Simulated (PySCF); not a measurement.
**Cs²⁺ with other numerical set-ups**

The method stays; parts of the set-up, such as the basis or the Hamiltonian, are changed.

Computed with PySCF 2.14.0. Level: method and basis as typed in the scripts.

8 further runs of the same task are left out: 4 for a known fault of the program, 4 that didn't finish.

### Step 1. The atom

Cs²⁺: 1 atom, charge 2, spin multiplicity 2.

### Step 2. Base script

The input, input.py:

```python
from pyscf import gto, scf, mp

mol = gto.M(
    atom='Cs 0 0 0',
    basis='ano-rcc-vdzp',
    charge=2,
    spin=1,
    symmetry=True,
    verbose=4,
)
mf = scf.UHF(mol)
mf = mf.sfx2c1e()
mf.kernel()
mp.MP2(mf, frozen=18).kernel()
mf.dip_moment()
print('orbital energies (hartree):', [e[max(0, n-3):n+3].round(4) for e, n in zip(mf.mo_energy, mol.nelec)])
```

The run is started by

```bash
> python input.py
```

The log of this run is left out.

It gives: E(SCF) = -7782.112384 Eh, 7 cycles, E(MP2) − E(SCF) = -0.05174 Eh, ⟨S²⟩ = 0.750.

### Step 3. Cartesian functions on

Variant 1 changes Cartesian functions: off → on.

input.py, as its differences from that of step 2:

```diff
@@ -8,2 +8,3 @@
     symmetry=True,
+    cart=True,
     verbose=4,
```

The run is started by

```bash
> python input.py
```

What it wrote (excerpt; [...] marks lines left out):

```text
[lines on the frontier levels of each cycle are left out]
WARN: This version does not support symmetry SO3 for cartesian GTO basis. Its subgroup D2h is used

PySCF version 2.14.0

[INPUT] verbose = 4
[INPUT] num. atoms = 1
[INPUT] num. electrons = 53
[INPUT] charge = 2
[INPUT] spin (= nelec alpha-beta = 2S) = 1
[INPUT] symmetry True subgroup None
[INPUT] Mole.unit = angstrom
[INPUT] Cartesian GTO integrals (6d 10f)
[INPUT] Symbol           X                Y                Z      unit          X                Y                Z       unit  Magmom
[INPUT]  1 Cs     0.000000000000   0.000000000000   0.000000000000 AA    0.000000000000   0.000000000000   0.000000000000 Bohr   0.0

nuclear repulsion = 0
point group symmetry = SO3, use subgroup D2h
symmetry origin: [0. 0. 0.]
symmetry axis x: [1. 0. 0.]
symmetry axis y: [0. 1. 0.]
symmetry axis z: [0. 0. 1.]
num. orbitals of irrep Ag = 16
num. orbitals of irrep B1g = 3
num. orbitals of irrep B2g = 3
num. orbitals of irrep B3g = 3
num. orbitals of irrep Au = 1
num. orbitals of irrep B1u = 9
num. orbitals of irrep B2u = 9
num. orbitals of irrep B3u = 9
number of shells = 4
number of NR pGTOs = 222
number of NR cGTOs = 53
basis = ano-rcc-vdzp
ecp = {}

******** <class 'pyscf.x2c.sfx2c1e.sfX2C1eSymAdaptedUHF'> ********
method = sfX2C1eSymAdaptedUHF
initial guess = minao
damping factor = 0
level_shift factor = 0
DIIS = <class 'pyscf.scf.diis.CDIIS'>
diis_start_cycle = 1
diis_space = 8
diis_damp = 0
SCF conv_tol = 1e-09
SCF conv_tol_grad = None
SCF max_cycles = 50
direct_scf = True
direct_scf_tol = 1e-13
number electrons alpha = 27  beta = 26

******** <class 'pyscf.x2c.sfx2c1e.SpinFreeX2CHelper'> ********
approx = 1e
xuncontract = 1
Freeze 0 electrons in irreps []
    53 free electrons in irreps Ag B1g B2g B3g Au B1u B2u B3u
Set gradient conv threshold to 3.16228e-05
init E= -7783.04184707311

cycle= 1 E= -7782.0853160972  delta_E= 0.957  |g|= 0.222  |ddm|= 1.23
cycle= 2 E= -7782.11777639485  delta_E= -0.0325  |g|= 0.0476  |ddm|= 0.392
cycle= 3 E= -7782.11839278029  delta_E= -0.000616  |g|= 0.00729  |ddm|= 0.111
cycle= 4 E= -7782.11843325733  delta_E= -4.05e-05  |g|= 0.00153  |ddm|= 0.0208
cycle= 5 E= -7782.11843530569  delta_E= -2.05e-06  |g|= 0.000235  |ddm|= 0.00313
cycle= 6 E= -7782.11843535413  delta_E= -4.84e-08  |g|= 2.45e-05  |ddm|= 0.000516
cycle= 7 E= -7782.11843535465  delta_E= -5.13e-10  |g|= 4.79e-06  |ddm|= 4.7e-05
Extra cycle  E= -7782.11843535467  delta_E= -1.91e-11  |g|= 1.77e-06  |ddm|= 7.48e-06
converged SCF energy = -7782.11843535467  <S^2> = 0.75295252  2S+1 = 2.0029503

******** <class 'pyscf.mp.ump2.UMP2'> ********
nocc = (np.int64(9), np.int64(8)), nmo = (35, 35)
frozen orbitals 18
E(UMP2) = -7782.17703437849  E_corr = -0.0585990238250745
E(SCS-UMP2) = -7782.17602126151  E_corr = -0.0575859068433149
E_corr(same-spin) = -0.0146918327847398
E_corr(oppo-spin) = -0.0439071910403347
Dipole moment(X, Y, Z, Debye): -0.00000,  0.00000,  0.00000
orbital energies (hartree): [array([-1.3038, -1.2408, -1.2408, -0.3307, -0.2687, -0.2656]), array([-1.8036, -1.2134, -1.2134, -0.8073, -0.3258, -0.2529])]
```

Run time: 9.7 s. Hardware: 1 thread, shared host.

Result: E(SCF) = -7782.118435 Eh (-0.1647 eV from the base), 7 cycles, E(MP2) − E(SCF) = -0.05860 Eh, ⟨S²⟩ = 0.753.

### Step 4. Density fitting auto

Variant 2 changes density fitting: none → auto.

input.py, as its differences from that of step 2:

```diff
@@ -12,2 +12,3 @@
 mf = mf.sfx2c1e()
+mf = mf.density_fit()
 mf.kernel()
```

The run is started by

```bash
> python input.py
```

What it wrote:

```text
[lines on the frontier levels of each cycle are left out]
[... 13 set-up lines left out, the same as in an earlier log ...]
point group symmetry = SO3
[... 4 set-up lines left out, the same as in an earlier log ...]
num. orbitals of irrep s+0 = 7
num. orbitals of irrep p-1 = 6
num. orbitals of irrep p+0 = 6
num. orbitals of irrep p+1 = 6
num. orbitals of irrep d-2 = 3
num. orbitals of irrep d-1 = 3
num. orbitals of irrep d+0 = 3
num. orbitals of irrep d+1 = 3
num. orbitals of irrep d+2 = 3
num. orbitals of irrep f-3 = 1
num. orbitals of irrep f-2 = 1
num. orbitals of irrep f-1 = 1
num. orbitals of irrep f+0 = 1
num. orbitals of irrep f+1 = 1
num. orbitals of irrep f+2 = 1
num. orbitals of irrep f+3 = 1
[... 1 set-up line left out, the same as in an earlier log ...]
number of NR pGTOs = 195
number of NR cGTOs = 47
[... 3 set-up lines left out, the same as in an earlier log ...]
******** <class 'pyscf.df.df_jk.DFsfX2C1eSymAdaptedUHF'> ********
method = DFsfX2C1eSymAdaptedUHF
[... 10 set-up lines left out, the same as in an earlier log ...]
direct_scf = False
[... 6 set-up lines left out, the same as in an earlier log ...]
    53 free electrons in irreps s+0 p-1 p+0 p+1 d-2 d-1 d+0 d+1 d+2 f-3 f-2 f-1 f+0 f+1 f+2 f+3
[... 1 set-up line left out, the same as in an earlier log ...]
******** <class 'pyscf.df.df.DF'> ********
auxbasis = None
ETB for Cs: l = 0, exps = 0.00445704 * 2^n , n = 0..29
ETB for Cs: l = 1, exps = 0.007687205603806886 * 2^n , n = 0..25
ETB for Cs: l = 2, exps = 0.01325838 * 2^n , n = 0..22
ETB for Cs: l = 3, exps = 0.026783889470717283 * 2^n , n = 0..18
ETB for Cs: l = 4, exps = 0.04754779112471998 * 2^n , n = 0..15
ETB for Cs: l = 5, exps = 0.09605357381982203 * 2^n , n = 0..9
ETB for Cs: l = 6, exps = 0.170518 * 2^n , n = 0..4
[... 1 set-up line left out, the same as in an earlier log ...]
WARN: Even tempered Gaussians are generated as DF auxbasis for  Cs
[... 1 set-up line left out, the same as in an earlier log ...]
init E= -7783.0418682624

cycle= 1 E= -7782.0845320367  delta_E= 0.957  |g|= 0.206  |ddm|= 1.22
cycle= 2 E= -7782.11220715747  delta_E= -0.0277  |g|= 0.031  |ddm|= 0.201
cycle= 3 E= -7782.11245106547  delta_E= -0.000244  |g|= 0.00311  |ddm|= 0.0131
cycle= 4 E= -7782.11245882441  delta_E= -7.76e-06  |g|= 0.000712  |ddm|= 0.00321
cycle= 5 E= -7782.11245934505  delta_E= -5.21e-07  |g|= 0.000114  |ddm|= 0.000924
cycle= 6 E= -7782.11245935862  delta_E= -1.36e-08  |g|= 1.02e-05  |ddm|= 0.000165
cycle= 7 E= -7782.11245935873  delta_E= -1.03e-10  |g|= 1.11e-06  |ddm|= 1.34e-05
Extra cycle  E= -7782.11245935872  delta_E= 5.46e-12  |g|= 3.12e-07  |ddm|= 1.13e-06
converged SCF energy = -7782.11245935872  <S^2> = 0.7501023  2S+1 = 2.0001023

******** <class 'pyscf.mp.dfump2.DFUMP2'> ********
nocc = (np.int64(9), np.int64(8)), nmo = (29, 29)
frozen orbitals 18
E(DFUMP2) = -7782.16419247349  E_corr = -0.051733114770608
E(SCS-DFUMP2) = -7782.1633917768  E_corr = -0.0509324180842779
E_corr(same-spin) = -0.0128622918928288
E_corr(oppo-spin) = -0.0388708228777792
Dipole moment(X, Y, Z, Debye): -0.00000,  0.00000,  0.00000
orbital energies (hartree): [array([-1.3019, -1.2424, -1.2424, -0.3182, -0.2665, -0.2665]), array([-1.8055, -1.2121, -1.2121, -0.8169, -0.3143, -0.2524])]
```

It took 2.5 s on 1 thread, shared host.

Result: E(SCF) = -7782.112459 Eh (-0.0021 eV from the base), 7 cycles, E(MP2) − E(SCF) = -0.05173 Eh, ⟨S²⟩ = 0.750.

### Step 5. All runs together

| run | E(SCF) (hartree) | from base (eV) | cycles | gap, α spin (eV) | functions | after the SCF |
| --- | --- | --- | --- | --- | --- | --- |
| base | -7782.112384 | 0 | 7 | 25.15 | 47 | MP2 correlation -1.408 eV, core frozen |
| Cartesian functions on | -7782.118435 | -0.1647 | 7 | 24.77 | 53 | MP2 correlation -1.595 eV, core frozen |
| density fitting auto | -7782.112459 | -0.0021 | 7 | 25.15 | 47 | MP2 correlation -1.408 eV, core frozen |

Wall time on 1 thread, shared host, start-up included: base 9.3 s; Cartesian functions on 9.7 s; density fitting auto 2.5 s.

**Reading.** Of the runs whose energies can be compared, “Cartesian functions on” moves the SCF energy most (-0.165 eV).
